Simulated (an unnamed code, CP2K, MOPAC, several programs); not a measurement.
Energy against volume for antiperovskite K3FS, at fixed shape and fractional coordinates, computed by several methods (PBE and r2SCAN, where shown, with plane waves in the unnamed code); the cell shown is that of r2SCAN. The symmetry is Pm-3m (No. 221, cubic); a = 5.932 Å in the conventional setting, 41.74 Å³ an atom. F has 12 K at 4.19 Å; S has 6 K at 2.97 Å; K has 2 S at 2.97 Å and 4 F at 4.19 Å. Simulation only: spin-unpolarised, and no claim that this is the phase found in nature. Energies count from each curve's lowest point; fits are third-order Birch-Murnaghan.

```cif
data_structure
_symmetry_space_group_name_H-M 'Pm-3m'
_symmetry_Int_Tables_number 221
_cell_length_a 5.9318
_cell_length_b 5.9318
_cell_length_c 5.9318
_cell_angle_alpha 90.000
_cell_angle_beta 90.000
_cell_angle_gamma 90.000
_cell_volume 208.72
loop_
_atom_site_label
_atom_site_type_symbol
_atom_site_symmetry_multiplicity
_atom_site_Wyckoff_symbol
_atom_site_fract_x
_atom_site_fract_y
_atom_site_fract_z
_atom_site_occupancy
F1 F 1 a 0.00000 0.00000 0.00000 1
S1 S 1 b 0.50000 0.50000 0.50000 1
K1 K 3 c 0.50000 0.50000 0.00000 1
```

light PBE (260 eV, its own mesh), on the shape of the cell shown:

| V (Å³/atom) | E (meV/atom) |
| --- | --- |
| 38.404 | 0.00 |
| 40.074 | 8.92 |
| 41.744 | 6.75 |
| 43.414 | 9.83 |
| 45.083 | 25.77 |
| 46.753 | 15.29 |

The points scatter about a smooth fit, as a low cutoff and a light mesh can make them, so no fit is quoted.

**Question.** PBE/SZV (CP2K), on the shape of the cell shown, gives
```tsv
V (Å³/atom)	E (meV/atom)
36.735	78.28
39.239	33.27
41.744	9.04
44.248	0.00
46.753	1.53
```
This method gives a far smaller gap than DFT in a full basis, or none.
What equilibrium volume and bulk modulus follow?

**Answer.** V₀ = 45.04 Å³ an atom and B₀ = 11 GPa.

PBE, on the shape of its own relaxed cell:
```csv
V (Å³/atom),E (meV/atom)
39.600,6.48
40.863,1.54
42.127,0.00
43.391,1.38
44.655,5.26
```
V₀ = 42.13 Å³ an atom and B₀ = 12 GPa.

r2SCAN, on the shape of its own relaxed cell:

| V (Å³/atom) | E (meV/atom) |
| --- | --- |
| 39.239 | 6.81 |
| 40.491 | 1.61 |
| 41.744 | 0.00 |
| 42.996 | 1.43 |
| 44.248 | 5.47 |

V₀ = 41.75 Å³ an atom and B₀ = 13 GPa.

PM7 (MOPAC), on the shape of the cell shown, as a cluster of 40 atoms at the zone centre:

| V (Å³/atom) | E (meV/atom) |
| --- | --- |
| 36.735 | 137.85 |
| 39.239 | 42.25 |
| 41.744 | 5.50 |
| 44.248 | 0.00 |
| 46.753 | 18.56 |

The points scatter about a smooth fit, so no fit is quoted.

Wall-clock times, where recorded: PBE single point in the unnamed code (11 runs, 5 atoms), 0.56 to 1.9 s each on 2 threads; r2SCAN single point in the unnamed code (5 runs, 5 atoms), 5 to 5.2 s each on 2 threads. They ran on Arm Neoverse V1. The hosts were shared with other jobs. The unnamed code was a development build.
